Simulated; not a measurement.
# Cd2Fe: from a guess to a relaxed structure, part 3 of 3

The task: take a trial cell of Cd2Fe to zero force and stress.

DFT PBE, scalar-relativistic, plane waves, PAW. The steps go on from the part before.

### Step 5. Variant: ecutwfc 44.1 Ry

File input.yaml:

```yaml
crystal:
  lattice:
    - [0.0, 3.1765131428, 3.1765131428]
    - [3.1765131428, 0.0, 3.1765131428]
    - [3.1765131428, 3.1765131428, 0.0]
  atoms:
    - { symbol: Cd, position: [0.25, 0.25, 0.25] }
    - { symbol: Cd, position: [0.75, 0.75, 0.75] }
    - { symbol: Fe, position: [0.0, 0.0, 0.0], spin: 3.03 }
basis:
  ecutwfc: "44.1 Ry"
kpoints:
  mp_grid: { grid: [12, 12, 12] }
hamiltonian:
  xc: pbe
scf:
  occupations: { method: gaussian, width: 0.1 }
output:
  forces: true
  eigenvalues: true
  stress: true
magnetization:
  spin_polarized: true
```

The run is started by

```sh
dft run input.yaml --threads 1 --pin off --max-ram 2560MiB --backend cpu --events-out ev --progress --plain --runs-dir out
```

The program printed:

```text
Warning: RAYON_NUM_THREADS=1 ignored (pool sized by the plan → 1); use --threads N
Engine: dft, x86_64-unknown-linux-gnu
Pseudopotentials: kind: paw
Pseudopotential: Cd, paw, valence charge 20, recommended cutoff 420 eV (normal), Cd.paw
Pseudopotential: Fe, paw, valence charge 16, recommended cutoff 420 eV (normal), Fe.paw
Functional definition: PBE
  parameter kappa = 0.804
  parameter beta = 0.06672455060314922
  exchange = pbe_x(kappa = kappa, mu = beta*pi^2/3)
  correlation = pbe_c(beta = beta)
Crystal: 3 atoms, lattice volume = 64.104 Å³
Basis set: ecut = 600.0110667240353 eV, 2109 PW (Γ), exchange–correlation on 72×72×72 points (8 copies of the dense FFT grid, shifted against one another)
Bands: 36, of which v1, the nominal top of the filled ones, is band 28 counted from 1 (27 counted from 0)
Symmetry: 48 space group operations
Space group: Fm-3m (ITA 225), of the structure as read, at distance tolerance 4.0e-5 Å
Magnetic group: BNS 225.116 (UNI 1618), of the structure as read, at distance tolerance 4.0e-5 Å
k-points: 72 of 1728
Non-local potential: Cd, projectors of the file, l = 0: 3, l = 1: 2, l = 2: 2, l = 3: 1
Non-local potential: Fe, projectors of the file, l = 0: 3, l = 1: 2, l = 2: 3, l = 3: 1
PAW form: soft (Blöchl's): semilocal exchange-correlation on the pseudo side does not see the compensation charge
PAW one-centre angular grid: Cd, 590 points (default); XC on 64 Gauss nodes
PAW one-centre angular grid: Fe, 590 points (default); XC on 64 Gauss nodes
Initial density: superposition of atomic densities (chi_scale 0.1, normalization cell)
Starting moments: Σ|m| = 3.03 μB on 1 of 3 sites
Initial wavefunctions: pseudopotential atomic-orbital guess
Functional: x = pbe(κ = 0.804, μ = 0.2195149727645171), c = pbe(β = 0.06672455060314922)
SCF iter   1: F=—  HF=-20987.300492 eV  |F-HF|=—  |Δ(HF+E_count)|=         —  Δρ=2.37e-2 (↑2.36e-2 ↓2.37e-2)  dr2=1.88e0  dr2_m=4.37e-2  M=2.828 μB ∫|m|=3.117 μB  β_m=0.30  ethr=3.10e-3  ⟨swp⟩=5.9  Hψ=18505  notcnv=0  defer=13
Mixer restart at iter 1: flushing history
preconditioner: auto → Kerker (q_TF=auto, 2.668 Å⁻¹)  [metal: Δε(μ)=0.019 eV  Ē_g=10.628 eV  σ=0.100 eV  W_gap=0.10  n_scr=14 (ndim 8)  ℏωp=26.2 eV  f_vac=0.057  D(μ)=3.49/eV (n_scr^D=26)]
spin=Collinear: Kerker preconditioning applied to the charge; magnetization (m = ρ↑ − ρ↓) channel mixes plain (no charge-response kernel on spin).
SCF iter   2: F=—  HF=-20987.628866 eV  |F-HF|=—  |Δ(HF+E_count)|=   3.28e-1  Δρ=1.89e-2 (↑1.30e-2 ↓1.89e-2)  dr2=9.57e-1  dr2_m=2.89e-2  M=2.775 μB ∫|m|=3.092 μB  β_m=0.56  ethr=3.10e-3  ⟨swp⟩=2.0  Hψ=7069  notcnv=0  defer=287
SCF iter   3: F=—  HF=-20987.911453 eV  |F-HF|=—  |Δ(HF+E_count)|=   2.83e-1  Δρ=1.68e-2 (↑5.25e-3 ↓1.68e-2)  dr2=3.56e-1  dr2_m=3.84e-2  M=2.584 μB ∫|m|=2.956 μB  β_m=0.77  ethr=1.71e-3  ⟨swp⟩=2.6  Hψ=8007  notcnv=0  defer=293
SCF iter   4: F=—  HF=-20987.866703 eV  |F-HF|=—  |Δ(HF+E_count)|=   4.47e-2  Δρ=1.04e-2 (↑1.04e-2 ↓7.72e-3)  dr2=1.09e-1  dr2_m=1.29e-3  M=2.576 μB ∫|m|=2.952 μB  β_m=0.72  ethr=6.35e-4  ⟨swp⟩=3.0  Hψ=8414  notcnv=0  defer=300
SCF iter   5: F=—  HF=-20987.882498 eV  |F-HF|=—  |Δ(HF+E_count)|=   1.58e-2  Δρ=7.87e-3 (↑2.74e-3 ↓7.87e-3)  dr2=4.83e-2  dr2_m=5.17e-3  M=2.622 μB ∫|m|=2.984 μB  β_m=0.86  ethr=1.95e-4  ⟨swp⟩=2.0  Hψ=8672  notcnv=0  defer=320
SCF iter   6: F=—  HF=-20987.895598 eV  |F-HF|=—  |Δ(HF+E_count)|=   1.31e-2  Δρ=4.02e-3 (↑1.01e-3 ↓4.02e-3)  dr2=1.10e-2  dr2_m=1.75e-3  M=2.653 μB ∫|m|=3.008 μB  β_m=0.93  ethr=8.63e-5  ⟨swp⟩=2.0  Hψ=6562  notcnv=0  defer=321
SCF iter   7: F=—  HF=-20987.896982 eV  |F-HF|=—  |Δ(HF+E_count)|=   1.38e-3  Δρ=2.50e-4 (↑2.27e-4 ↓2.50e-4)  dr2=1.26e-4  dr2_m=1.31e-5  M=2.662 μB ∫|m|=3.013 μB  β_m=0.96  ethr=1.97e-5  ⟨swp⟩=2.0  Hψ=7104  notcnv=0  defer=320
SCF iter   8: F=—  HF=-20987.897067 eV  |F-HF|=—  |Δ(HF+E_count)|=   8.48e-5  Δρ=1.57e-4 (↑1.48e-4 ↓1.57e-4)  dr2=3.33e-5  dr2_m=9.76e-6  M=2.665 μB ∫|m|=3.015 μB  β_m=0.98  ethr=2.26e-7  ⟨swp⟩=2.0  Hψ=9174  notcnv=0  defer=319
SCF iter   9: F=—  HF=-20987.897087 eV  |F-HF|=—  |Δ(HF+E_count)|=   1.95e-5  Δρ=6.33e-5 (↑6.33e-5 ↓4.11e-5)  dr2=3.32e-6  dr2_m=8.15e-7  M=2.668 μB ∫|m|=3.017 μB  β_m=0.99  ethr=5.95e-8  ⟨swp⟩=2.0  Hψ=6026  notcnv=0  defer=319
SCF iter  10: F=—  HF=-20987.897088 eV  |F-HF|=—  |Δ(HF+E_count)|=   1.69e-6  Δρ=8.80e-5 (↑1.36e-5 ↓8.80e-5)  dr2=5.13e-6  dr2_m=1.26e-6  M=2.667 μB ∫|m|=3.017 μB  β_m=0.99  ethr=5.93e-9  ⟨swp⟩=2.0  Hψ=8940  notcnv=0  defer=319
SCF iter  11: F=—  HF=-20987.897090 eV  |F-HF|=—  |Δ(HF+E_count)|=   1.38e-6  Δρ=3.69e-5 (↑7.78e-6 ↓3.69e-5)  dr2=1.17e-6  dr2_m=1.48e-7  M=2.667 μB ∫|m|=3.017 μB  β_m=1.00  ethr=5.93e-9  ⟨swp⟩=2.0  Hψ=5962  notcnv=0  defer=319
SCF iter  12: F=—  HF=-20987.897090 eV  |F-HF|=—  |Δ(HF+E_count)|=   3.52e-8  Δρ=7.58e-6 (↑1.88e-6 ↓7.58e-6)  dr2=2.81e-8  dr2_m=1.12e-8  M=2.667 μB ∫|m|=3.017 μB  β_m=0.95  ethr=2.08e-9  ⟨swp⟩=2.0  Hψ=6024  notcnv=0  defer=319
SCF iter  13: F=-20987.897090 eV  HF=-20987.897090 eV  |F-HF|=1.88e-8  |Δ(HF+E_count)|=   7.67e-9  Δρ=4.39e-6 (↑1.43e-6 ↓4.39e-6)  dr2=2.11e-8  dr2_m=1.46e-9  M=2.667 μB ∫|m|=3.017 μB  ethr=5.01e-11  ⟨swp⟩=7.5  Hψ=23360  notcnv=0
SCF 1 converged in 13 iterations: F = -20987.897090 eV  dr2 = 2.11e-8
SCF converged after 13 iterations
Magnetization: 2.6671 μB (29.3335 up, 26.6665 down)
Absolute magnetization: 3.0188 μB (∫|ρ↑−ρ↓|, with the PAW one-centre terms)
Spin contamination: 0.1510 ħ² per cell (⟨S²⟩ above its minimum at these occupations)
Per-site moments (μB) at R_I (Å): [(-0.022106964827660048, 1.134763194311978), (-0.02210696482765993, 1.1347631943119778), (2.7140142145737416, 1.1347631943119778)]
Free energy (F): -20987.897090 eV
Harris-Foulkes:  -20987.897090 eV  (|F-HF|=1.88e-8)
Internal energy: -20987.883459 eV  (E = F + TS)
E sigma→0 (E₀):  -20987.890275 eV
Entropy (-TS):   -0.013630 eV (-4.543 meV/atom)
Fermi energy:    12.392813 eV
--- Per-component energies (eV) ---
  E_band       = -1170.273341
  E_kinetic    = 1356.652161
  E_local      = -9142.749521  (includes V_loc(G=0)·N_el)
  E_nonlocal   = 290.092466
  E_hartree    = 4150.547732
  E_xc         = -469.643840
  E_vxc        = -592.727415  (∫ρ·V_xc dr)
  E_paw        = -9534.543570  (= ΣΔE_a)
  E_vpaw       = -1382.626439  (= ΣTr[D̂ρ^β])
  E_aug_tail   = -0.000080  (compensation charges beyond the density's cutoff)
  E_ewald      = -7638.238808
  E_smearing   = -0.013630  (= −TS)
  E_closure    = 0.000000  (closes the sum)
  Σ components = -20987.897090   (vs F -20987.897090, Δ=0.00e0)
--- Forces (eV/Å), atoms counted from 1 ---
  atom   1  Cd    -0.00000000     0.00000000    -0.00000000
  atom   2  Cd     0.00000000    -0.00000000    -0.00000000
  atom   3  Fe    -0.00000000    -0.00000000    -0.00000000
  max |Σ_I F_I| component: 1.85e-17 eV/Å
--- Stress (GPa, compression-positive) ---
        0.025519      -0.000000      -0.000000
       -0.000000       0.025519       0.000000
       -0.000000       0.000000       0.025519
  P = ⅓ Tr σ = 0.0255 GPa (0.255 kbar)
--- Band table (eV; the first three rows and the last of 144) ---
  k-point 0 ↑: bands = ["-90.1546", "-90.1525", "-75.9832", "-51.2025", "-51.2025", "-51.2025", "-51.1897", "-51.1897", "-51.1897", "-42.0582", "-42.0582", "-42.0582", "3.3490", "3.3490", "3.5580", "3.5580", "3.5580", "4.2432", "4.2432", "4.2432", "4.5861", "4.6149", "4.6149", "9.8497", "9.8497", "9.8497", "9.8867", "9.8867", "16.9735", "16.9735", "16.9735", "17.0568", "18.0054", "18.0054", "18.0054", "19.3812"]
  k-point 1 ↑: bands = ["-90.1546", "-90.1525", "-75.9831", "-51.2023", "-51.2022", "-51.2022", "-51.1899", "-51.1899", "-51.1899", "-42.0582", "-42.0582", "-42.0582", "3.3678", "3.3678", "3.5582", "3.5710", "3.5710", "4.2336", "4.2336", "4.2363", "4.5891", "4.5891", "4.6757", "9.8017", "9.8631", "9.8631", "9.8869", "9.8869", "15.5961", "16.7181", "16.7181", "17.3558", "18.2483", "18.2483", "18.6520", "19.6766"]
  k-point 2 ↑: bands = ["-90.1545", "-90.1527", "-75.9832", "-51.2017", "-51.2016", "-51.2016", "-51.1906", "-51.1906", "-51.1905", "-42.0583", "-42.0582", "-42.0582", "3.4232", "3.4232", "3.5650", "3.6090", "3.6090", "4.2048", "4.2048", "4.2066", "4.5150", "4.5150", "4.9465", "9.6622", "9.8387", "9.8387", "9.9486", "9.9486", "14.0466", "16.2977", "16.2977", "17.2545", "18.4664", "18.4664", "19.2150", "19.7395"]
  k-point 71 ↓: bands = ["-90.1407", "-90.1407", "-73.0112", "-51.1929", "-51.1928", "-51.1846", "-51.1846", "-51.1764", "-51.1764", "-39.1463", "-39.1463", "-39.1461", "3.5927", "3.5927", "3.5961", "3.7216", "3.9798", "3.9798", "4.0929", "4.1733", "4.1733", "4.1783", "9.3556", "9.3556", "10.1518", "10.6574", "12.3504", "12.4229", "12.4229", "13.0911", "13.6630", "18.7061", "18.7061", "19.9233", "20.5539", "24.7465"]
```

Wall time 19 s (1 thread of Intel Xeon 6975P-C (Granite Rapids), shared host); peak memory 0.7 GiB.

| run | ending | energy change | pressure (GPa) | gap (eV) | abs. moment (μB) | force (eV/Å) | cycles | time |
| --- | --- | --- | --- | --- | --- | --- | --- | --- |
| step 4 | converged | 0 | 0.0 | 0.00 | 3.02 | 0.00 | - | 44 s |
| variant | converged | -2.3 meV/atom | 0.0 | 0.00 | 3.02 | 0.00 | 13 | 19 s |

Changing the cutoff moves the energy by -2.3 meV/atom. More plane waves (600.011 against 420 eV) lower the energy, so the reference carries at least that much basis error.

### Step 6. What came out

The summary covers parts 1 to 3. Changes of volume or cell count from the first structure of part 1.

```
                              quantity                                                                      value
symmetry at the end (tolerance 0.05 Å)                                                space group Fm-3m (No. 225)
                     conventional cell  a = 6.353 Å, b = 6.353 Å, c = 6.353 Å, α = 90.00°, β = 90.00°, γ = 90.00°
                                volume                                                              21.37 Å³/atom
              energy over the elements                                                              +0.50 eV/atom
                       gap on the mesh                                                               none (metal)
                          total moment                                                               2.67 μB/cell
```

In words: The space group Fm-3m (No. 225) is kept, and the volume per atom grows by 23.5 % from the first guess. With a positive formation energy it can't be a ground state. No finished test with a distortion of lower symmetry is shown, so the end may be a saddle point. Other magnetic orders were not searched.
